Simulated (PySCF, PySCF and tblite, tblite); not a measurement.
# C6H9F3S: conformers and averaged spectra, part 2 of 3

PySCF and tblite. Atoms count from 0.

## Step 9: Single-point energy, conformer 1: PBE0/def2-SVPD

The job: settings as JSON, then the geometry in Å.

```
{"job": {"xc": "PBE0", "basis": "def2-SVPD", "kind": "sp"}, "charge": 0, "multiplicity": 1}
F      3.061658     1.131785    -0.229517
C      2.477524    -0.030884    -0.547632
F      2.429973    -0.101538    -1.879183
F      3.275966    -1.007445    -0.117874
C      1.097149    -0.112421     0.078214
C      0.201925     1.029492    -0.387484
C     -1.160152     1.028898     0.297158
C     -1.950806    -0.254099     0.071154
C     -1.209012    -1.485876     0.562069
S      0.372609    -1.748467    -0.288647
H      1.262231    -0.045730     1.167638
H      0.717815     1.982351    -0.186818
H      0.079043     0.947761    -1.479724
H     -1.019742     1.182670     1.382605
H     -1.742429     1.891994    -0.061245
H     -2.170462    -0.373467    -1.003089
H     -2.920866    -0.188711     0.592497
H     -1.028599    -1.432078     1.649676
H     -1.783630    -2.404984     0.372739
```

The program printed:

```text
coarse grid: 16984 points
cycle   1  E = -930.3820084840  dE =  1.385e+00  |g| = 8.371e-01  |ddm| = 6.129e+00
cycle   2  E = -930.2674430550  dE =  1.146e-01  |g| = 1.209e+00  |ddm| = 2.395e+00
cycle   3  E = -930.5129367107  dE = -2.455e-01  |g| = 6.889e-02  |ddm| = 1.434e+00
cycle   4  E = -930.5137214630  dE = -7.848e-04  |g| = 3.845e-02  |ddm| = 2.122e-01
cycle   5  E = -930.5140714325  dE = -3.500e-04  |g| = 9.980e-03  |ddm| = 8.243e-02
cycle   6  E = -930.5140970732  dE = -2.564e-05  |g| = 1.507e-03  |ddm| = 3.023e-02
cycle   7  E = -930.5140976011  dE = -5.279e-07  |g| = 5.018e-04  |ddm| = 3.923e-03
final grid: 162160 points
cycle   8  E = -930.6234128704  dE = -6.401e-05  |g| = 9.286e-03  |ddm| = 1.902e-01
cycle   9  E = -930.6233955525  dE =  1.732e-05  |g| = 1.274e-02  |ddm| = 3.295e-02
cycle  10  E = -930.6234333587  dE = -3.781e-05  |g| = 8.603e-04  |ddm| = 1.939e-02
cycle  11  E = -930.6234335330  dE = -1.742e-07  |g| = 2.382e-04  |ddm| = 3.298e-03
cycle  12  E = -930.6234335445  dE = -1.159e-08  |g| = 9.058e-05  |ddm| = 5.902e-04
cycle  13  E = -930.6234335463  dE = -1.795e-09  |g| = 2.233e-05  |ddm| = 2.328e-04
cycle  14  E = -930.6234335464  dE = -1.112e-10  |g| = 5.605e-06  |ddm| = 5.430e-05
converged SCF energy = -930.6234335464
```

Wall time 27 s (1 thread of Arm Neoverse V2, shared host); peak memory 1.1 GiB.

In short: HOMO -6.70 eV, LUMO 0.34 eV; dipole 3.80 D.

## Step 10: Shieldings, conformer 2: PBE0/pcSseg-1

The job: settings as JSON, then the geometry in Å.

```
{"job": {"xc": "PBE0", "basis": "pcSseg-1", "kind": "nmr", "pop": false}, "charge": 0, "multiplicity": 1}
F      1.438403     0.805329     1.463227
C      2.070095     0.394804     0.354374
F      2.912494     1.359100    -0.005204
F      2.808451    -0.670666     0.698670
C      1.114655     0.037384    -0.773542
C      0.278247    -1.211099    -0.498195
C     -0.847023    -1.028663     0.516163
C     -1.837664     0.058493     0.115199
C     -1.187149     1.424018    -0.029275
S      0.114647     1.462122    -1.298499
H      1.771461    -0.157404    -1.636091
H     -0.151546    -1.524298    -1.463221
H      0.953870    -2.018134    -0.173422
H     -1.377555    -1.987878     0.623286
H     -0.426143    -0.796983     1.508413
H     -2.639316     0.126204     0.869917
H     -2.319717    -0.212717    -0.840064
H     -1.914276     2.177726    -0.367928
H     -0.771739     1.771909     0.928732
```

The program printed:

```text
coarse grid: 16984 points
cycle   1  E = -930.8168712198  dE =  1.452e+00  |g| = 8.828e-01  |ddm| = 3.914e+00
cycle   2  E = -930.6944820089  dE =  1.224e-01  |g| = 1.285e+00  |ddm| = 1.177e+00
cycle   3  E = -930.9545244709  dE = -2.600e-01  |g| = 6.706e-02  |ddm| = 7.018e-01
cycle   4  E = -930.9551576834  dE = -6.332e-04  |g| = 4.280e-02  |ddm| = 1.003e-01
cycle   5  E = -930.9555735567  dE = -4.159e-04  |g| = 8.879e-03  |ddm| = 4.645e-02
cycle   6  E = -930.9555926071  dE = -1.905e-05  |g| = 1.800e-03  |ddm| = 1.494e-02
cycle   7  E = -930.9555932325  dE = -6.254e-07  |g| = 5.195e-04  |ddm| = 2.672e-03
final grid: 162160 points
cycle   8  E = -931.0375786632  dE = -5.585e-05  |g| = 9.735e-03  |ddm| = 3.115e-02
cycle   9  E = -931.0375582320  dE =  2.043e-05  |g| = 1.372e-02  |ddm| = 2.007e-02
cycle  10  E = -931.0376010987  dE = -4.287e-05  |g| = 7.757e-04  |ddm| = 1.242e-02
cycle  11  E = -931.0376012077  dE = -1.090e-07  |g| = 2.824e-04  |ddm| = 9.662e-04
cycle  12  E = -931.0376012214  dE = -1.367e-08  |g| = 8.814e-05  |ddm| = 2.662e-04
cycle  13  E = -931.0376012229  dE = -1.524e-09  |g| = 1.878e-05  |ddm| = 9.783e-05
cycle  14  E = -931.0376012230  dE = -7.776e-11  |g| = 4.725e-06  |ddm| = 2.354e-05
converged SCF energy = -931.0376012230

GIAO shielding tensors (ppm)
atom      isotropic    diamagn.    paramagn.     s11        s22        s33       span
  0 F      258.284     476.737    -218.453    186.827    262.706    325.319    138.492
  1 C       51.009     243.764    -192.755     46.249     48.235     58.542     12.293
  2 F      255.172     470.218    -215.046    172.977    251.502    341.036    168.060
  3 F      258.976     473.148    -214.171    168.146    266.522    342.261    174.115
  4 C      140.765     251.860    -111.095    127.960    138.523    155.812     27.852
  5 C      157.352     246.095     -88.744    147.327    158.319    166.410     19.083
  6 C      162.343     246.200     -83.857    157.011    164.205    165.813      8.802
  7 C      156.400     246.199     -89.799    146.096    156.428    166.676     20.580
  8 C      154.177     248.391     -94.214    148.342    152.526    161.664     13.323
  9 S      514.456    1055.306    -540.849    410.490    480.209    652.669    242.179
 10 H       28.782      30.343      -1.561     25.179     26.620     34.546      9.367
 11 H       29.612      30.027      -0.414     25.719     27.403     35.715      9.997
 12 H       29.107      29.884      -0.777     24.031     28.145     35.145     11.114
 13 H       29.883      29.314       0.569     24.542     27.554     37.552     13.010
 14 H       29.607      30.489      -0.881     25.748     29.243     33.831      8.082
 15 H       29.478      28.554       0.923     24.633     26.932     36.867     12.234
 16 H       29.793      29.388       0.405     26.025     27.615     35.739      9.714
 17 H       29.230      28.772       0.458     23.694     26.736     37.262     13.568
 18 H       28.212      29.738      -1.527     23.647     27.541     33.447      9.800
```

Run time: 34 s. Hardware: 1 thread of Arm Neoverse V2, shared host; peak memory 1.2 GiB.

This run: HOMO -6.78 eV, LUMO 0.93 eV; dipole 2.58 D.

## Step 11: Single-point energy, conformer 2: PBE0/def2-SVPD

Changed since step 10:

```diff
@@ -1,2 +1,2 @@
-{"job": {"xc": "PBE0", "basis": "pcSseg-1", "kind": "nmr", "pop": false}, "charge": 0, "multiplicity": 1}
+{"job": {"xc": "PBE0", "basis": "def2-SVPD", "kind": "sp"}, "charge": 0, "multiplicity": 1}
 F      1.438403     0.805329     1.463227
```

The program printed:

```text
coarse grid: 16984 points
cycle   1  E = -930.3839137310  dE =  1.374e+00  |g| = 8.335e-01  |ddm| = 6.219e+00
cycle   2  E = -930.2721790689  dE =  1.117e-01  |g| = 1.199e+00  |ddm| = 2.231e+00
cycle   3  E = -930.5136534038  dE = -2.415e-01  |g| = 6.797e-02  |ddm| = 1.316e+00
cycle   4  E = -930.5143633359  dE = -7.099e-04  |g| = 3.992e-02  |ddm| = 1.919e-01
cycle   5  E = -930.5147340430  dE = -3.707e-04  |g| = 9.321e-03  |ddm| = 9.078e-02
cycle   6  E = -930.5147565140  dE = -2.247e-05  |g| = 1.549e-03  |ddm| = 3.148e-02
cycle   7  E = -930.5147570797  dE = -5.657e-07  |g| = 4.850e-04  |ddm| = 4.261e-03
final grid: 162160 points
cycle   8  E = -930.6242449405  dE = -5.489e-05  |g| = 9.647e-03  |ddm| = 1.702e-01
cycle   9  E = -930.6242242962  dE =  2.064e-05  |g| = 1.355e-02  |ddm| = 3.485e-02
cycle  10  E = -930.6242670987  dE = -4.280e-05  |g| = 8.545e-04  |ddm| = 2.119e-02
cycle  11  E = -930.6242672598  dE = -1.611e-07  |g| = 2.492e-04  |ddm| = 2.989e-03
cycle  12  E = -930.6242672721  dE = -1.229e-08  |g| = 8.928e-05  |ddm| = 5.807e-04
cycle  13  E = -930.6242672737  dE = -1.613e-09  |g| = 2.163e-05  |ddm| = 2.073e-04
cycle  14  E = -930.6242672738  dE = -1.039e-10  |g| = 5.073e-06  |ddm| = 4.913e-05
converged SCF energy = -930.6242672738
```

Wall time 27 s (1 thread of Arm Neoverse V2, shared host); peak memory 1.1 GiB.

In short: HOMO -6.77 eV, LUMO 0.43 eV; dipole 2.70 D.

## Step 12: Shieldings, conformer 3: PBE0/pcSseg-1

The job: settings as JSON, then the geometry in Å.

```
{"job": {"xc": "PBE0", "basis": "pcSseg-1", "kind": "nmr", "pop": false}, "charge": 0, "multiplicity": 1}
F      3.063950    -1.171349     0.788642
C      2.304492    -0.573621    -0.126015
F      3.084707     0.291729    -0.790890
F      1.913014    -1.503803    -1.003984
C      1.123450     0.148372     0.496308
C      0.332693     0.932418    -0.559427
C     -1.089083     1.241112    -0.106867
C     -1.977288    -0.010256    -0.092954
C     -1.197581    -1.285837     0.224779
S      0.091893    -1.003752     1.470595
H      1.550913     0.843132     1.236416
H      0.883865     1.857241    -0.785273
H      0.305399     0.355388    -1.498329
H     -1.050010     1.680700     0.903112
H     -1.531694     2.006517    -0.761985
H     -2.461540    -0.141311    -1.076277
H     -2.787641     0.124264     0.640249
H     -1.848331    -2.068289     0.641403
H     -0.721010    -1.713402    -0.669524
```

The program printed:

```text
coarse grid: 16984 points
cycle   1  E = -930.8102360785  dE =  1.445e+00  |g| = 8.817e-01  |ddm| = 3.948e+00
cycle   2  E = -930.6848444672  dE =  1.254e-01  |g| = 1.290e+00  |ddm| = 1.179e+00
cycle   3  E = -930.9471211288  dE = -2.623e-01  |g| = 6.452e-02  |ddm| = 7.110e-01
cycle   4  E = -930.9477063710  dE = -5.852e-04  |g| = 4.126e-02  |ddm| = 9.906e-02
cycle   5  E = -930.9480969483  dE = -3.906e-04  |g| = 9.079e-03  |ddm| = 4.521e-02
cycle   6  E = -930.9481171003  dE = -2.015e-05  |g| = 1.703e-03  |ddm| = 1.458e-02
cycle   7  E = -930.9481176764  dE = -5.761e-07  |g| = 4.757e-04  |ddm| = 2.658e-03
final grid: 162160 points
cycle   8  E = -931.0312095245  dE = -7.452e-05  |g| = 9.769e-03  |ddm| = 4.059e-02
cycle   9  E = -931.0311903872  dE =  1.914e-05  |g| = 1.354e-02  |ddm| = 1.958e-02
cycle  10  E = -931.0312320233  dE = -4.164e-05  |g| = 8.553e-04  |ddm| = 1.230e-02
cycle  11  E = -931.0312321683  dE = -1.449e-07  |g| = 2.773e-04  |ddm| = 1.239e-03
cycle  12  E = -931.0312321815  dE = -1.322e-08  |g| = 1.085e-04  |ddm| = 2.874e-04
cycle  13  E = -931.0312321838  dE = -2.354e-09  |g| = 1.921e-05  |ddm| = 1.128e-04
cycle  14  E = -931.0312321839  dE = -7.230e-11  |g| = 5.365e-06  |ddm| = 2.238e-05
converged SCF energy = -931.0312321839

GIAO shielding tensors (ppm)
atom      isotropic    diamagn.    paramagn.     s11        s22        s33       span
  0 F      259.253     470.479    -211.226    181.003    257.971    338.785    157.782
  1 C       51.400     245.996    -194.595     46.992     48.773     58.436     11.444
  2 F      261.905     473.137    -211.232    175.152    269.917    340.645    165.493
  3 F      277.248     475.381    -198.132    201.332    277.066    353.347    152.015
  4 C      137.536     251.599    -114.064    117.379    138.612    156.616     39.238
  5 C      164.106     247.753     -83.647    155.656    166.256    170.406     14.750
  6 C      164.690     246.073     -81.384    159.260    166.814    167.995      8.736
  7 C      160.414     245.066     -84.652    152.549    160.276    168.416     15.866
  8 C      157.962     249.800     -91.837    141.356    159.649    172.881     31.525
  9 S      550.907    1055.953    -505.046    445.210    488.472    719.039    273.829
 10 H       28.313      30.945      -2.633     24.731     26.479     33.727      8.996
 11 H       29.409      30.263      -0.855     23.227     28.652     36.348     13.121
 12 H       29.991      31.371      -1.380     25.862     29.656     34.454      8.592
 13 H       29.731      29.849      -0.118     26.196     26.891     36.107      9.911
 14 H       29.788      28.977       0.811     24.324     27.517     37.522     13.198
 15 H       29.715      28.840       0.875     24.520     27.410     37.216     12.695
 16 H       29.630      28.547       1.083     24.456     27.462     36.972     12.515
 17 H       29.207      29.117       0.089     23.305     27.096     37.219     13.914
 18 H       28.421      30.588      -2.167     23.066     27.904     34.293     11.227
```

It took 33 s on 1 thread of Arm Neoverse V2, shared host; peak memory 1.2 GiB.

In short: HOMO -6.76 eV, LUMO 0.74 eV; dipole 3.00 D.

## Step 13: Single-point energy, conformer 3: PBE0/def2-SVPD

Changed since step 12:

```diff
@@ -1,2 +1,2 @@
-{"job": {"xc": "PBE0", "basis": "pcSseg-1", "kind": "nmr", "pop": false}, "charge": 0, "multiplicity": 1}
+{"job": {"xc": "PBE0", "basis": "def2-SVPD", "kind": "sp"}, "charge": 0, "multiplicity": 1}
 F      3.063950    -1.171349     0.788642
```

The program printed:

```text
coarse grid: 16984 points
cycle   1  E = -930.3786811419  dE =  1.366e+00  |g| = 8.311e-01  |ddm| = 6.319e+00
cycle   2  E = -930.2639761393  dE =  1.147e-01  |g| = 1.203e+00  |ddm| = 2.283e+00
cycle   3  E = -930.5073729745  dE = -2.434e-01  |g| = 6.563e-02  |ddm| = 1.379e+00
cycle   4  E = -930.5080362648  dE = -6.633e-04  |g| = 3.883e-02  |ddm| = 2.082e-01
cycle   5  E = -930.5083909985  dE = -3.547e-04  |g| = 9.426e-03  |ddm| = 9.061e-02
cycle   6  E = -930.5084141134  dE = -2.311e-05  |g| = 1.487e-03  |ddm| = 3.190e-02
cycle   7  E = -930.5084146638  dE = -5.503e-07  |g| = 4.365e-04  |ddm| = 4.461e-03
final grid: 162160 points
cycle   8  E = -930.6188924019  dE = -8.362e-05  |g| = 9.574e-03  |ddm| = 2.267e-01
cycle   9  E = -930.6188746400  dE =  1.776e-05  |g| = 1.305e-02  |ddm| = 3.708e-02
cycle  10  E = -930.6189140959  dE = -3.946e-05  |g| = 9.983e-04  |ddm| = 2.058e-02
cycle  11  E = -930.6189143282  dE = -2.322e-07  |g| = 2.666e-04  |ddm| = 3.954e-03
cycle  12  E = -930.6189143420  dE = -1.383e-08  |g| = 1.165e-04  |ddm| = 7.142e-04
cycle  13  E = -930.6189143449  dE = -2.855e-09  |g| = 2.284e-05  |ddm| = 2.736e-04
cycle  14  E = -930.6189143450  dE = -1.110e-10  |g| = 6.004e-06  |ddm| = 5.204e-05
converged SCF energy = -930.6189143450
```

Run time: 27 s. Hardware: 1 thread of Arm Neoverse V2, shared host; peak memory 1.1 GiB.

In short: HOMO -6.75 eV, LUMO 0.28 eV; dipole 3.13 D.

## Step 14: Shieldings, conformer 4: PBE0/pcSseg-1

The job: settings as JSON, then the geometry in Å.

```
{"job": {"xc": "PBE0", "basis": "pcSseg-1", "kind": "nmr", "pop": false}, "charge": 0, "multiplicity": 1}
F      2.394147    -1.251923    -1.854918
C      2.066753    -0.022949    -1.430238
F      2.931332     0.307600    -0.471357
F      2.251841     0.813141    -2.453185
C      0.627252     0.000431    -0.948897
C      0.435518    -0.894837     0.266508
C     -1.023327    -1.035422     0.698855
C     -1.789655     0.297126     0.737274
C     -0.861917     1.491618     0.881199
S      0.147444     1.740089    -0.611773
H      0.027838    -0.374376    -1.795616
H      0.850675    -1.889032     0.038293
H      1.045831    -0.486150     1.087192
H     -1.542043    -1.738640     0.027068
H     -1.033816    -1.506487     1.694736
H     -2.517815     0.290604     1.564960
H     -2.371533     0.433702    -0.188875
H     -1.428807     2.429416     0.978976
H     -0.219524     1.405339     1.772335
```

The program printed:

```text
coarse grid: 16984 points
cycle   1  E = -930.8089416517  dE =  1.448e+00  |g| = 8.830e-01  |ddm| = 3.948e+00
cycle   2  E = -930.6844908420  dE =  1.245e-01  |g| = 1.291e+00  |ddm| = 1.173e+00
cycle   3  E = -930.9462797947  dE = -2.618e-01  |g| = 6.670e-02  |ddm| = 6.990e-01
cycle   4  E = -930.9469448978  dE = -6.651e-04  |g| = 4.122e-02  |ddm| = 1.055e-01
cycle   5  E = -930.9473356887  dE = -3.908e-04  |g| = 9.480e-03  |ddm| = 4.556e-02
cycle   6  E = -930.9473576302  dE = -2.194e-05  |g| = 1.805e-03  |ddm| = 1.391e-02
cycle   7  E = -930.9473582806  dE = -6.505e-07  |g| = 4.732e-04  |ddm| = 2.736e-03
final grid: 162160 points
cycle   8  E = -931.0292156298  dE = -6.041e-05  |g| = 9.668e-03  |ddm| = 3.633e-02
cycle   9  E = -931.0291965959  dE =  1.903e-05  |g| = 1.338e-02  |ddm| = 1.973e-02
cycle  10  E = -931.0292379270  dE = -4.133e-05  |g| = 8.164e-04  |ddm| = 1.239e-02
cycle  11  E = -931.0292380532  dE = -1.261e-07  |g| = 2.594e-04  |ddm| = 1.050e-03
cycle  12  E = -931.0292380645  dE = -1.135e-08  |g| = 9.359e-05  |ddm| = 2.470e-04
cycle  13  E = -931.0292380663  dE = -1.731e-09  |g| = 2.277e-05  |ddm| = 9.873e-05
cycle  14  E = -931.0292380664  dE = -1.060e-10  |g| = 4.709e-06  |ddm| = 2.535e-05
converged SCF energy = -931.0292380664

GIAO shielding tensors (ppm)
atom      isotropic    diamagn.    paramagn.     s11        s22        s33       span
  0 F      263.782     472.530    -208.748    175.847    266.478    349.023    173.175
  1 C       53.053     246.842    -193.789     48.984     51.664     58.510      9.527
  2 F      275.192     474.059    -198.867    196.733    285.693    343.149    146.416
  3 F      260.394     471.275    -210.881    179.067    259.227    342.887    163.820
  4 C      139.458     251.068    -111.611    125.946    137.917    154.510     28.564
  5 C      163.315     248.574     -85.259    156.746    163.548    169.650     12.904
  6 C      163.503     244.628     -81.125    155.817    166.702    167.988     12.172
  7 C      159.329     246.916     -87.587    150.736    158.078    169.174     18.438
  8 C      157.640     249.556     -91.916    144.687    158.388    169.844     25.157
  9 S      506.927    1055.410    -548.483    407.078    449.880    663.822    256.744
 10 H       28.259      31.253      -2.994     24.434     27.449     32.894      8.460
 11 H       29.492      30.540      -1.048     23.195     29.698     35.581     12.386
 12 H       29.738      31.401      -1.663     25.696     29.140     34.376      8.680
 13 H       29.761      29.568       0.192     24.592     27.988     36.702     12.110
 14 H       29.635      29.298       0.337     23.995     27.753     37.156     13.161
 15 H       29.391      28.310       1.081     23.947     27.105     37.121     13.174
 16 H       29.802      29.653       0.149     26.003     27.479     35.925      9.922
 17 H       29.180      28.946       0.234     23.471     26.584     37.485     14.013
 18 H       28.619      30.198      -1.579     23.905     26.693     35.260     11.355
```

Wall time 33 s (1 thread of Arm Neoverse V2, shared host); peak memory 1.2 GiB.

This run: HOMO -6.70 eV, LUMO 0.76 eV; dipole 3.64 D.

## Step 15: Single-point energy, conformer 4: PBE0/def2-SVPD

Changed since step 14:

```diff
@@ -1,2 +1,2 @@
-{"job": {"xc": "PBE0", "basis": "pcSseg-1", "kind": "nmr", "pop": false}, "charge": 0, "multiplicity": 1}
+{"job": {"xc": "PBE0", "basis": "def2-SVPD", "kind": "sp"}, "charge": 0, "multiplicity": 1}
 F      2.394147    -1.251923    -1.854918
```

The program printed:

```text
coarse grid: 16984 points
cycle   1  E = -930.3780993321  dE =  1.369e+00  |g| = 8.317e-01  |ddm| = 6.327e+00
cycle   2  E = -930.2648320113  dE =  1.133e-01  |g| = 1.202e+00  |ddm| = 2.297e+00
cycle   3  E = -930.5069105423  dE = -2.421e-01  |g| = 6.810e-02  |ddm| = 1.371e+00
cycle   4  E = -930.5076665356  dE = -7.560e-04  |g| = 3.865e-02  |ddm| = 2.136e-01
cycle   5  E = -930.5080215021  dE = -3.550e-04  |g| = 9.857e-03  |ddm| = 8.285e-02
cycle   6  E = -930.5080465876  dE = -2.509e-05  |g| = 1.505e-03  |ddm| = 3.087e-02
cycle   7  E = -930.5080471352  dE = -5.475e-07  |g| = 4.624e-04  |ddm| = 3.979e-03
final grid: 162160 points
cycle   8  E = -930.6173982053  dE = -6.384e-05  |g| = 9.509e-03  |ddm| = 1.919e-01
cycle   9  E = -930.6173793529  dE =  1.885e-05  |g| = 1.307e-02  |ddm| = 3.370e-02
cycle  10  E = -930.6174199834  dE = -4.063e-05  |g| = 8.793e-04  |ddm| = 2.023e-02
cycle  11  E = -930.6174201585  dE = -1.751e-07  |g| = 2.478e-04  |ddm| = 3.232e-03
cycle  12  E = -930.6174201706  dE = -1.214e-08  |g| = 9.002e-05  |ddm| = 5.814e-04
cycle  13  E = -930.6174201723  dE = -1.668e-09  |g| = 2.521e-05  |ddm| = 2.342e-04
cycle  14  E = -930.6174201724  dE = -1.346e-10  |g| = 5.205e-06  |ddm| = 5.561e-05
converged SCF energy = -930.6174201724
```

It took 27 s on 1 thread of Arm Neoverse V2, shared host; peak memory 1.1 GiB.

This run: HOMO -6.70 eV, LUMO 0.29 eV; dipole 3.78 D.

[end of part 2 of 3]
